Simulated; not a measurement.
CH6AsNOSi, SMILES N[SiH]([AsH2])C=O, energies of removing a hydrogen

Program: the DFT code, driven from Python.

The cells in order, each with its output:

**Cell 1**
```python
import dft as az
```

**Cell 2**
```python
def energy_of(molecule, charge=0, unpaired=0):
    calc = (
        molecule.calculation()
        .basis(gaussian="cc-pVDZ")
        .functional("b3lyp")
    )
    if charge:
        calc = calc.charge(charge)
    if unpaired:
        calc = calc.spin("collinear", total=unpaired)
    return calc.run().report["free_energy_ev"]
```

**Cell 3**
```python
GEOMETRY = """
N    -1.01040    1.13360    0.31200
Si   -0.31150   -0.44830    0.28260
As    1.73300   -0.34510    1.30640
C    -0.02150   -1.00290   -1.46020
O    -1.06730   -1.14850   -2.19720
H    -0.44490    1.81770   -0.27140
H    -1.93920    1.10010   -0.20710
H    -1.13210   -1.37420    0.99950
H     1.19870    0.51980    2.54440
H     2.17540    0.92500    0.52810
H     0.88510   -1.23420   -1.81650
"""
```

**Cell 4**
```python
def without(molecule, index):
    rest = az.Crystal.molecule()
    for i, site in enumerate(molecule.cartesian_sites):
        if i != index:
            rest = rest.atom(site.symbol, site.position_ang)
    return rest
```

**Cell 5**
```python
mol = az.Crystal.molecule()
for line in GEOMETRY.strip().splitlines():
    symbol, *xyz = line.split()
    mol = mol.atom(symbol, [float(v) for v in xyz])
```

**Cell 6**
```python
whole = energy_of(mol, 0)
hydrogen = energy_of(az.Crystal.molecule().atom("H", (0, 0, 0)), 0, 1)
print(f"E(molecule) = {whole:.5f} eV, E(H) = {hydrogen:.5f} eV")
for index in [6, 7, 9]:
    radical = energy_of(without(mol, index), 0, 1)
    print(f"H{index}: homolysis {(radical + hydrogen - whole):.3f} eV")
    anion = energy_of(without(mol, index), -1)
    print(f"H{index}: loss of a proton {(anion - whole):.3f} eV")
```
Output:
```text
E(molecule) = -73390.94235 eV, E(H) = -13.63992 eV
H6: homolysis 4.664 eV
H6: loss of a proton 16.791 eV
H7: homolysis 3.916 eV
H7: loss of a proton 16.176 eV
H9: homolysis 3.331 eV
H9: loss of a proton 15.439 eV
```

Total energies depend on the basis set; only differences at equal settings carry meaning. The geometry is a force-field or estimated start, not a minimum of this method, and the basis set is short of its limit. All parts are taken at fixed geometry, without zero-point energy. b3lyp holds the VWN-RPA fit, as in Gaussian; the form of ORCA and Turbomole is b3lyp5. Anions want diffuse functions, which this basis lacks. It ran for 69 s on 1 thread of Arm Neoverse V1 (shared host), peak memory 0.45 GiB.
